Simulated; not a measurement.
# Si3WN: a trial structure relaxed, part 3 of 3

Aim: relax a trial structure of Si3WN and see where it ends.

DFT PBE, scalar-relativistic, plane waves, PAW. The steps go on from the part before.

### 5 Final relaxation

The end of the coarse run is made exact in the group found at a tolerance of 0.06 Å and reduced to its primitive cell.

input.yaml reads:

```yaml
crystal:
  lattice:
    - [5.0310601899, 0.0, 0.0]
    - [0.0, 5.0310601899, 0.0]
    - [0.0, 0.0, 3.3017972271]
  atoms:
    - { symbol: Si, position: [0.5, 0.5, 0.5] }
    - { symbol: Si, position: [0.0, 0.5, 0.0] }
    - { symbol: Si, position: [0.5, 0.0, 0.0] }
    - { symbol: W, position: [0.0, 0.0, 0.0] }
    - { symbol: "N", position: [0.5, 0.5, 0.0] }
basis:
  ecutwfc: 420
kpoints:
  mp_grid: { grid: [8, 8, 12] }
hamiltonian:
  xc: pbe
scf:
  occupations: { method: gaussian, width: 0.1 }
output:
  forces: true
  stress: true
  eigenvalues: true
relax:
  adjacent_minimum: "off"
  f_tol: 0.01
  max_steps: 80
  cell: { stress_tol: 0.05 }
```

Started as:

```console
> dft run input.yaml --threads 1 --pin off --max-ram 2560MiB --backend cpu --events-out ev --progress --plain --runs-dir out
```

Log:

```text
Warning: RAYON_NUM_THREADS=1 ignored (pool sized by the plan → 1); use --threads N
Engine: dft, x86_64-unknown-linux-gnu
Pseudopotentials: kind: paw
Pseudopotential: Si, paw, valence charge 4, recommended cutoff 420 eV (normal), Si.paw
Pseudopotential: W, paw, valence charge 14, recommended cutoff 420 eV (normal), W.paw
Pseudopotential: N, paw, valence charge 5, recommended cutoff 420 eV (normal), N.paw
Functional definition: PBE
  parameter kappa = 0.804
  parameter beta = 0.06672455060314922
  exchange = pbe_x(kappa = kappa, mu = beta*pi^2/3)
  correlation = pbe_c(beta = beta)
Crystal: 5 atoms, lattice volume = 83.574 Å³
Basis set: ecut = 420 eV, 1623 PW (Γ), exchange–correlation on 72×72×48 points (8 copies of the dense FFT grid, shifted against one another)
Bands: 21, of which v1, the nominal top of the filled ones, is band 16 counted from 1 (15 counted from 0)
Symmetry: 16 space group operations
Space group: P4/mmm (ITA 123), of the structure as read, at distance tolerance 4.4e-5 Å
k-points: 105 of 768
Non-local potential: Si, projectors of the file, l = 0: 2, l = 1: 2, l = 2: 2
Non-local potential: W, projectors of the file, l = 0: 3, l = 1: 2, l = 2: 2, l = 3: 1
Non-local potential: N, projectors of the file, l = 0: 2, l = 1: 2, l = 2: 1
PAW form: soft (Blöchl's): semilocal exchange-correlation on the pseudo side does not see the compensation charge
PAW one-centre angular grid: Si, 110 points (default); XC on 64 Gauss nodes
PAW one-centre angular grid: W, 590 points (default); XC on 64 Gauss nodes
PAW one-centre angular grid: N, 110 points (default); XC on 64 Gauss nodes
Initial density: superposition of atomic densities (neutral atoms: chi_scale 0, normalization atom), corrected by the library's trained network
Initial wavefunctions: pseudopotential atomic-orbital guess
Functional: x = pbe(κ = 0.804, μ = 0.2195149727645171), c = pbe(β = 0.06672455060314922)
SCF iter   1: F=—  HF=-12670.215492 eV  |F-HF|=—  |Δ(HF+E_count)|=         —  Δρ=1.64e-2  dr2=5.03e-1  ethr=1.77e-3  ⟨swp⟩=5.5  Hψ=11574  notcnv=0
preconditioner: auto → Kerker (q_TF=auto, 2.313 Å⁻¹)  [metal: Δε(μ)=0.008 eV  Ē_g=7.209 eV  σ=0.100 eV  W_gap=0.04  n_scr=18 (ndim 8)  ℏωp=19.5 eV  f_vac=0.000  D(μ)=3.34/eV (n_scr^D=30)]
SCF iter   2: F=—  HF=-12670.165506 eV  |F-HF|=—  |Δ(HF+E_count)|=   5.00e-2  Δρ=8.61e-3  dr2=1.55e-1  ethr=1.62e-3  ⟨swp⟩=1.0  Hψ=3047  notcnv=0
SCF iter   3: F=—  HF=-12670.147380 eV  |F-HF|=—  |Δ(HF+E_count)|=   1.81e-2  Δρ=1.19e-3  dr2=1.05e-3  ethr=5.00e-4  ⟨swp⟩=1.9  Hψ=2460  notcnv=0  defer=1
SCF iter   4: F=—  HF=-12670.147372 eV  |F-HF|=—  |Δ(HF+E_count)|=   7.45e-6  Δρ=3.09e-4  dr2=2.39e-4  ethr=3.39e-6  ⟨swp⟩=2.3  Hψ=3723  notcnv=0  defer=19
SCF iter   5: F=—  HF=-12670.147357 eV  |F-HF|=—  |Δ(HF+E_count)|=   1.57e-5  Δρ=9.55e-5  dr2=2.87e-5  ethr=7.72e-7  ⟨swp⟩=1.1  Hψ=2151  notcnv=0  defer=19
SCF iter   6: F=—  HF=-12670.147530 eV  |F-HF|=—  |Δ(HF+E_count)|=   1.73e-4  Δρ=2.19e-5  dr2=1.21e-6  ethr=9.27e-8  ⟨swp⟩=1.1  Hψ=2214  notcnv=0  defer=43
SCF iter   7: F=-12670.147530 eV  HF=-12670.147530 eV  |F-HF|=6.93e-9  |Δ(HF+E_count)|=   4.44e-8  Δρ=4.33e-6  dr2=1.32e-8  ethr=3.23e-10  ⟨swp⟩=7.9  Hψ=11010  notcnv=0
SCF 1 converged in 7 iterations: F = -12670.147530 eV  dr2 = 1.32e-8
relax step   1: F+E_penalty+E_count = -12670.14752991 eV  Δ(F+E_penalty+E_count) = +0.000e0 eV  max|allowed force component| = 3.061e-29 eV/Å  Δτ_max = 0.0000 Å  P = +0.008 GPa  Ω = 83.574 Å³  (7 SCF iters, dr2 threshold 1.00e-7 eV, accepted)
Crystal: 5 atoms, lattice volume = 83.958 Å³
Basis set: ecut = 420 eV, 1647 PW (Γ), exchange–correlation on 72×72×48 points (8 copies of the dense FFT grid, shifted against one another)
Initial density: handed on by an earlier stage of this run
Initial wavefunctions: those handed on with the density
iter 1 solved again at ethr=4.05e-6 eV; its pass at ethr=3.10e-3 eV (dr2=1.25e-3 eV) is discarded
SCF iter   1: F=—  HF=-12670.149542 eV  |F-HF|=—  |Δ(HF+E_count)|=         —  Δρ=8.03e-4  dr2=1.33e-3  ethr=4.05e-6  ⟨swp⟩=2.0  Hψ=11985  notcnv=0
preconditioner: auto → Kerker (q_TF=auto, 2.311 Å⁻¹)  [metal: Δε(μ)=0.012 eV  Ē_g=7.132 eV  σ=0.100 eV  W_gap=0.07  n_scr=18 (ndim 8)  ℏωp=19.4 eV  f_vac=0.000  D(μ)=3.83/eV (n_scr^D=38)]
SCF iter   2: F=—  HF=-12670.149404 eV  |F-HF|=—  |Δ(HF+E_count)|=   1.38e-4  Δρ=3.71e-4  dr2=2.94e-4  ethr=4.05e-6  ⟨swp⟩=1.0  Hψ=2205  notcnv=0
SCF iter   3: F=—  HF=-12670.149534 eV  |F-HF|=—  |Δ(HF+E_count)|=   1.31e-4  Δρ=6.45e-5  dr2=5.48e-6  ethr=9.48e-7  ⟨swp⟩=1.0  Hψ=2206  notcnv=0
iter 4 did not close the SCF: its close was put off for the readings that it lacked (scf_convergence_deferred on its scf_iter line)
SCF iter   4: F=-12670.149533 eV  HF=-12670.149533 eV  |F-HF|=2.71e-8  |Δ(HF+E_count)|=   1.22e-6  Δρ=1.65e-5  dr2=1.60e-7  ethr=1.77e-8  ⟨swp⟩=2.4  Hψ=3207  notcnv=0
iter 5 did not close the SCF: its close was put off for the readings that it lacked (scf_convergence_deferred on its scf_iter line)
SCF iter   5: F=-12670.149533 eV  HF=-12670.149533 eV  |F-HF|=1.25e-8  |Δ(HF+E_count)|=   1.39e-8  Δρ=3.67e-6  dr2=2.03e-8  ethr=5.17e-10  ⟨swp⟩=2.4  Hψ=3398  notcnv=0
SCF iter   6: F=-12670.149533 eV  HF=-12670.149533 eV  |F-HF|=8.91e-11  |Δ(HF+E_count)|=   1.32e-9  Δρ=7.12e-7  dr2=3.75e-10  ethr=6.54e-11  ⟨swp⟩=1.9  Hψ=6020  notcnv=0
the search or the solves at the SCF's close seem to have found levels that the self-consistency loop had missed (the run counts 1). By its estimate they hold under 1e-12 electrons; where the run keeps them, the occupations were computed again with them
SCF 2 converged in 6 iterations: F = -12670.149533 eV  dr2 = 3.75e-10
relax step   2: F+E_penalty+E_count = -12670.14953323 eV  Δ(F+E_penalty+E_count) = -2.003e-3 eV  max|allowed force component| = 2.682e-30 eV/Å  Δτ_max = 0.0000 Å  P = -0.440 GPa  Ω = 83.958 Å³  energy of the carried Pulay correction = -3.558e-4 eV  (6 SCF iters, dr2 threshold 5.00e-7 eV, accepted)
Crystal: 5 atoms, lattice volume = 83.578 Å³
iter 1 solved again at ethr=7.84e-6 eV; its pass at ethr=3.10e-3 eV (dr2=2.43e-3 eV) is discarded
SCF iter   1: F=—  HF=-12670.151390 eV  |F-HF|=—  |Δ(HF+E_count)|=         —  Δρ=1.70e-3  dr2=2.53e-3  ethr=7.84e-6  ⟨swp⟩=2.0  Hψ=12067  notcnv=0
preconditioner: auto → Kerker (q_TF=auto, 2.313 Å⁻¹)  [metal: Δε(μ)=0.012 eV  Ē_g=7.169 eV  σ=0.100 eV  W_gap=0.07  n_scr=18 (ndim 8)  ℏωp=19.5 eV  f_vac=0.000  D(μ)=3.68/eV (n_scr^D=38)]
SCF iter   2: F=—  HF=-12670.150898 eV  |F-HF|=—  |Δ(HF+E_count)|=   4.92e-4  Δρ=6.80e-4  dr2=4.02e-4  ethr=7.84e-6  ⟨swp⟩=2.1  Hψ=2788  notcnv=0
SCF iter   3: F=—  HF=-12670.150952 eV  |F-HF|=—  |Δ(HF+E_count)|=   5.38e-5  Δρ=1.33e-4  dr2=1.26e-5  ethr=1.30e-6  ⟨swp⟩=2.0  Hψ=2757  notcnv=0
iter 4 did not close the SCF: its close was put off for the readings that it lacked (scf_convergence_deferred on its scf_iter line)
SCF iter   4: F=-12670.150948 eV  HF=-12670.150948 eV  |F-HF|=1.01e-7  |Δ(HF+E_count)|=   3.86e-6  Δρ=2.14e-5  dr2=2.49e-7  ethr=4.06e-8  ⟨swp⟩=2.1  Hψ=2905  notcnv=0
iter 5 did not close the SCF: its close was put off for the readings that it lacked (scf_convergence_deferred on its scf_iter line)
SCF iter   5: F=-12670.150948 eV  HF=-12670.150948 eV  |F-HF|=4.38e-9  |Δ(HF+E_count)|=   1.76e-8  Δρ=3.58e-6  dr2=1.28e-8  ethr=8.04e-10  ⟨swp⟩=2.0  Hψ=3325  notcnv=0
SCF iter   6: F=-12670.150948 eV  HF=-12670.150948 eV  |F-HF|=8.55e-11  |Δ(HF+E_count)|=  2.69e-10  Δρ=8.02e-7  dr2=4.92e-10  ethr=4.14e-11  ⟨swp⟩=1.6  Hψ=6451  notcnv=0
SCF 3 converged in 6 iterations: F = -12670.150948 eV  dr2 = 4.92e-10
relax step   3: F+E_penalty+E_count = -12670.15094764 eV  Δ(F+E_penalty+E_count) = -1.414e-3 eV  max|allowed force component| = 4.694e-30 eV/Å  Δτ_max = 0.0000 Å  P = +0.138 GPa  Ω = 83.578 Å³  energy of the carried Pulay correction = -1.142e-4 eV  (6 SCF iters, dr2 threshold 5.00e-7 eV, accepted)
Crystal: 5 atoms, lattice volume = 83.673 Å³
iter 1 solved again at ethr=3.36e-7 eV; its pass at ethr=3.10e-3 eV (dr2=1.04e-4 eV) is discarded
SCF iter   1: F=—  HF=-12670.150816 eV  |F-HF|=—  |Δ(HF+E_count)|=         —  Δρ=3.43e-4  dr2=1.05e-4  ethr=3.36e-7  ⟨swp⟩=2.1  Hψ=11823  notcnv=0
preconditioner: auto → Kerker (q_TF=auto, 2.312 Å⁻¹)  [metal: Δε(μ)=0.007 eV  Ē_g=7.154 eV  σ=0.100 eV  W_gap=0.04  n_scr=18 (ndim 8)  ℏωp=19.5 eV  f_vac=0.000  D(μ)=3.73/eV (n_scr^D=38)]
SCF iter   2: F=—  HF=-12670.150965 eV  |F-HF|=—  |Δ(HF+E_count)|=   1.49e-4  Δρ=1.36e-4  dr2=1.64e-5  ethr=3.36e-7  ⟨swp⟩=2.2  Hψ=2815  notcnv=0
SCF iter   3: F=—  HF=-12670.150960 eV  |F-HF|=—  |Δ(HF+E_count)|=   4.67e-6  Δρ=2.64e-5  dr2=5.13e-7  ethr=5.29e-8  ⟨swp⟩=2.0  Hψ=2770  notcnv=0
iter 4 did not close the SCF: its close was put off for the readings that it lacked (scf_convergence_deferred on its scf_iter line)
SCF iter   4: F=-12670.150960 eV  HF=-12670.150960 eV  |F-HF|=5.16e-9  |Δ(HF+E_count)|=   1.51e-7  Δρ=4.26e-6  dr2=1.05e-8  ethr=1.65e-9  ⟨swp⟩=2.0  Hψ=2909  notcnv=0
iter 5 did not close the SCF: its close was put off for the readings that it lacked (scf_convergence_deferred on its scf_iter line)
SCF iter   5: F=-12670.150960 eV  HF=-12670.150960 eV  |F-HF|=1.02e-10  |Δ(HF+E_count)|=  8.89e-10  Δρ=6.85e-7  dr2=4.67e-10  ethr=3.40e-11  ⟨swp⟩=2.0  Hψ=3331  notcnv=0
SCF iter   6: F=-12670.150960 eV  HF=-12670.150960 eV  |F-HF|=1.27e-11  |Δ(HF+E_count)|=  1.46e-11  Δρ=1.52e-7  dr2=2.15e-11  ethr=1.51e-12  ⟨swp⟩=1.0  Hψ=6302  notcnv=0
SCF 4 converged in 6 iterations: F = -12670.150960 eV  dr2 = 2.15e-11
relax step   4: F+E_penalty+E_count = -12670.15095969 eV  Δ(F+E_penalty+E_count) = -1.205e-5 eV  max|allowed force component| = 2.386e-30 eV/Å  Δτ_max = 0.0000 Å  P = -0.002 GPa  Ω = 83.673 Å³  energy of the carried Pulay correction = -1.791e-4 eV  (6 SCF iters, dr2 threshold 2.19e-7 eV, accepted)
Initial wavefunctions: pseudopotential atomic-orbital guess (no wavefunctions were taken with the density)
iter 1 solved again at ethr=3.96e-6 eV; its pass at ethr=3.10e-3 eV (dr2=1.23e-3 eV) is discarded
SCF iter   1: F=—  HF=-12670.150980 eV  |F-HF|=—  |Δ(HF+E_count)|=         —  Δρ=3.50e-5  dr2=5.27e-8  ethr=3.96e-6  ⟨swp⟩=2.2  Hψ=16308  notcnv=0
eigensolver tolerance schedule: the retry pair's looser diagonalisation over-reported the residual by 23283.35 of it (diagonalisation noise at an unbounded share of the residual, at the tolerance the schedule requests for it); recorded, not acted on — ethr = c·dr2/N_el stays at c = 1.0e-1
preconditioner: auto → Kerker (q_TF=auto, 2.312 Å⁻¹)  [metal: Δε(μ)=0.007 eV  Ē_g=7.155 eV  σ=0.100 eV  W_gap=0.04  n_scr=18 (ndim 8)  ℏωp=19.5 eV  f_vac=0.000  D(μ)=3.72/eV (n_scr^D=38)]
SCF iter   2: F=—  HF=-12670.151152 eV  |F-HF|=—  |Δ(HF+E_count)|=   1.72e-4  Δρ=1.80e-5  dr2=1.81e-8  ethr=1.70e-10  ⟨swp⟩=3.1  Hψ=4831  notcnv=0
SCF iter   3: F=—  HF=-12670.151152 eV  |F-HF|=—  |Δ(HF+E_count)|=   7.85e-7  Δρ=5.02e-6  dr2=1.26e-9  ethr=5.82e-11  ⟨swp⟩=2.0  Hψ=3098  notcnv=0
SCF iter   4: F=—  HF=-12670.151152 eV  |F-HF|=—  |Δ(HF+E_count)|=   6.31e-8  Δρ=3.92e-7  dr2=5.27e-11  ethr=4.07e-12  ⟨swp⟩=2.0  Hψ=3164  notcnv=0
iter 5 did not close the SCF: its close was put off for the readings that it lacked (scf_convergence_deferred on its scf_iter line)
SCF iter   5: F=-12670.151152 eV  HF=-12670.151152 eV  |F-HF|=1.82e-12  |Δ(HF+E_count)|=  4.00e-11  Δρ=1.45e-7  dr2=8.05e-12  ethr=1.00e-12  ⟨swp⟩=1.0  Hψ=2205  notcnv=0
iter 6 did not close the SCF: its close was put off for the readings that it lacked (scf_convergence_deferred on its scf_iter line)
SCF iter   6: F=-12670.151152 eV  HF=-12670.151152 eV  |F-HF|=3.64e-12  |Δ(HF+E_count)|=  3.64e-12  Δρ=2.80e-8  dr2=4.50e-13  ethr=1.00e-12  ⟨swp⟩=1.0  Hψ=2205  notcnv=0
iter 7 did not close the SCF: its close was put off for the readings that it lacked (scf_convergence_deferred on its scf_iter line)
SCF iter   7: F=-12670.151152 eV  HF=-12670.151152 eV  |F-HF|=1.82e-12  |Δ(HF+E_count)|=  5.46e-12  Δρ=1.14e-8  dr2=6.99e-14  ethr=1.00e-12  ⟨swp⟩=1.0  Hψ=2205  notcnv=0
iter 8 did not close the SCF: its close was put off for the readings that it lacked (scf_convergence_deferred on its scf_iter line)
SCF iter   8: F=-12670.151152 eV  HF=-12670.151152 eV  |F-HF|=0.00e0  |Δ(HF+E_count)|=  9.09e-12  Δρ=3.82e-9  dr2=6.63e-15  ethr=1.00e-12  ⟨swp⟩=1.0  Hψ=2205  notcnv=0
SCF iter   9: F=-12670.151152 eV  HF=-12670.151152 eV  |F-HF|=5.46e-12  |Δ(HF+E_count)|=  7.28e-12  Δρ=1.29e-9  dr2=9.06e-16  ethr=1.00e-12  ⟨swp⟩=1.0  Hψ=4830  notcnv=0
SCF 5 converged in 9 iterations: F = -12670.151152 eV  dr2 = 9.06e-16
relax step   5: F+E_penalty+E_count = -12670.15115236 eV  Δ(F+E_penalty+E_count) = -1.927e-4 eV  max|allowed force component| = 1.361e-30 eV/Å  Δτ_max = 0.0000 Å  P = +0.001 GPa  Ω = 83.673 Å³  stress off target by 1.02e-2 GPa  SCF on the basis re-selected at this cell (its energy is not comparable with the rows above)  (9 SCF iters)
basis re-selected at this cell: Δ(F+E_penalty+E_count) = -1.927e-4 eV, ΔP = +0.003 GPa vs the last step (what re-selecting the basis moved, of the pressure what is left beyond the Pulay correction that the steps carried, after the strain that the cell walked since its last selection, with what the two solves' SCF thresholds leave and, on support functions, any second-order correction that the steps lacked; it is no measure of the basis error at this ecutwfc). This SCF's stress stands 1.02e-2 GPa from its target on what of the cell is left free (relax.cell.stress_tol is 5.00e-2 GPa) and its largest allowed force component is 1.36e-30 eV/Å (relax.f_tol is 1.00e-2 eV/Å): within both
SCF converged after 9 iterations
Free energy (F): -12670.151152 eV
Harris-Foulkes:  -12670.151152 eV  (|F-HF|=5.46e-12)
Internal energy: -12670.132532 eV  (E = F + TS)
E sigma→0 (E₀):  -12670.141842 eV
Entropy (-TS):   -0.018621 eV (-3.724 meV/atom)
Fermi energy:    9.685400 eV
--- Per-component energies (eV) ---
  E_band       = -200.100921
  E_kinetic    = 696.708914
  E_local      = -1536.675632  (includes V_loc(G=0)·N_el)
  E_nonlocal   = 126.470169
  E_hartree    = 557.106370
  E_xc         = -489.097206
  E_vxc        = -450.569076  (∫ρ·V_xc dr)
  E_paw        = -10226.595536  (= ΣΔE_a)
  E_vpaw       = -150.248102  (= ΣTr[D̂ρ^β])
  E_aug_tail   = 0.000066  (compensation charges beyond the density's cutoff)
  E_ewald      = -1798.049676
  E_smearing   = -0.018621  (= −TS)
  E_closure    = 0.000000  (closes the sum)
  Σ components = -12670.151152   (vs F -12670.151152, Δ=0.00e0)
--- Forces (eV/Å), atoms counted from 1 ---
  atom   1  Si    -0.00000000     0.00000000     0.00000000
  atom   2  Si     0.00000000    -0.00000000     0.00000000
  atom   3  Si     0.00000000    -0.00000000    -0.00000000
  atom   4  W      0.00000000     0.00000000     0.00000000
  atom   5  N     -0.00000000     0.00000000     0.00000000
  max |Σ_I F_I| component: 2.27e-30 eV/Å
--- Stress (GPa, compression-positive) ---
        0.007321      -0.000000       0.000000
       -0.000000       0.007321       0.000000
        0.000000       0.000000      -0.010157
  P = ⅓ Tr σ = 0.0015 GPa (0.015 kbar)
--- Band table (eV; the first three rows and the last of 105) ---
  k-point 0: bands = ["-64.1261", "-28.4804", "-28.2532", "-28.2532", "-8.1277", "0.7678", "1.8199", "2.1095", "2.7171", "2.7171", "7.5049", "8.5096", "8.5984", "9.1143", "9.1143", "10.6251", "10.6251", "11.0916", "12.9650", "13.0235", "13.0235"]
  k-point 1: bands = ["-64.1257", "-28.4896", "-28.2523", "-28.2523", "-8.0756", "0.7818", "1.6219", "2.1802", "2.7824", "2.7824", "7.6049", "8.5497", "8.8213", "9.0727", "9.0727", "10.5765", "10.5765", "11.0100", "12.6609", "12.8513", "12.8513"]
  k-point 2: bands = ["-64.1248", "-28.5144", "-28.2500", "-28.2500", "-7.9262", "0.5648", "1.4136", "2.3864", "2.9734", "2.9734", "7.7844", "8.6627", "8.9198", "8.9198", "9.3305", "10.4790", "10.4790", "10.6657", "12.2601", "12.2601", "12.3069"]
  k-point 104: bands = ["-64.1211", "-28.6152", "-28.2426", "-28.2426", "-7.0820", "-1.3546", "2.3108", "2.3108", "5.1615", "5.1615", "5.6709", "7.3017", "7.7954", "7.7954", "8.1030", "10.1073", "10.4224", "10.4224", "10.7410", "12.5809", "13.3015"]
--- Relaxed structure (4 steps of the walk, 4 accepted, 1 SCFs on fresh bases) ---
  F+E_penalty+E_count = -12670.15115236 eV   max|allowed force component| = 1.361e-30 eV/Å   (the final SCF, on the basis selected at the relaxed cell)
  cell:  # Å, volume = 83.6727 Å³
    - [5.048874632532149, 1.5513444293075716e-33, -1.329723796549347e-33]
    - [1.1081031637911225e-33, 5.048874632532149, -3.3243094913733674e-34]
    - [-1.1635661082779416e-33, -2.1816864530211405e-34, 3.282424277724741]
  atoms:
    - { symbol: Si, position: [0.5, 0.5, 0.5] }
    - { symbol: Si, position: [2.064390598634252e-34, 0.5, -7.717975281466105e-35] }
    - { symbol: Si, position: [0.5, 1.7707421267298164e-34, 4.229583034794603e-35] }
    - { symbol: W, position: [1.9452011965839576e-34, -2.0752466620164157e-34, -7.004696188327801e-35] }
    - { symbol: N, position: [0.5, 0.5, 5.206670367521365e-35] }
```

Run time: 74 s. Hardware: 1 thread of Intel Xeon Platinum 8259CL at 2.50GHz (Skylake/Cascade Lake), shared host; peak memory 0.53 GiB.

Relaxation path:

| step | E - E(step 1) (eV/cell) | largest force component (eV/Å) | pressure (GPa) | volume (Å³) |
| --- | --- | --- | --- | --- |
| 1 | 0.0000 | 0.0000 | 0.01 | 83.57 |
| 2 | -0.0020 | 0.0000 | -0.44 | 83.96 |
| 3 | -0.0034 | 0.0000 | 0.14 | 83.58 |
| 4 | -0.0034 | 0.0000 | 0.00 | 83.67 |
| 5 | -0.0036 | 0.0000 | 0.00 | 83.67 |

Step 1 is the start. Step 5 repeats the geometry before it on a plane-wave basis chosen anew for that cell, so its energy need not be comparable with the rows above.

|  | before | after | change |
| --- | --- | --- | --- |
| a (Å) | 5.031 | 5.049 | +0.4 % |
| b (Å) | 5.031 | 5.049 | +0.4 % |
| c (Å) | 3.302 | 3.282 | -0.6 % |
| volume (Å³/atom) | 16.71 | 16.73 | +0.1 % |
| shortest distance (Å) | 1.651 | 1.641 | -0.6 % |
| space group (0.01 Å) | P4/mmm | P4/mmm | same |

Forces and stress were held to the start's 16 operations: a distortion of lower symmetry was not tested.

### 6 Summary of results

What follows sums up all 3 parts. Changes of volume or cell count from the first structure of part 1.

```
                                                              quantity                                                                      value
                                symmetry at the end (tolerance 0.05 Å)                                               space group P4/mmm (No. 123)
                                                     conventional cell  a = 5.049 Å, b = 5.049 Å, c = 3.282 Å, α = 90.00°, β = 90.00°, γ = 90.00°
                                                                volume                                                              16.73 Å³/atom
energy over the elements (uncorrected; H, N, O, F and Cl as molecules)                                                              +1.22 eV/atom
                                                       gap on the mesh                                                               none (metal)
```

**Reading.** The space group P4/mmm (No. 123) is kept, and the volume per atom shrinks by 46.8 % from the first guess. The formation energy is positive, so the separate elements lie lower. No finished test with a distortion of lower symmetry is shown, so the end may be a saddle point. Spin-orbit coupling is left out for W. Spin polarisation is off in the runs that give these values; a magnetic solution could lie lower. Other magnetic orders were not searched.
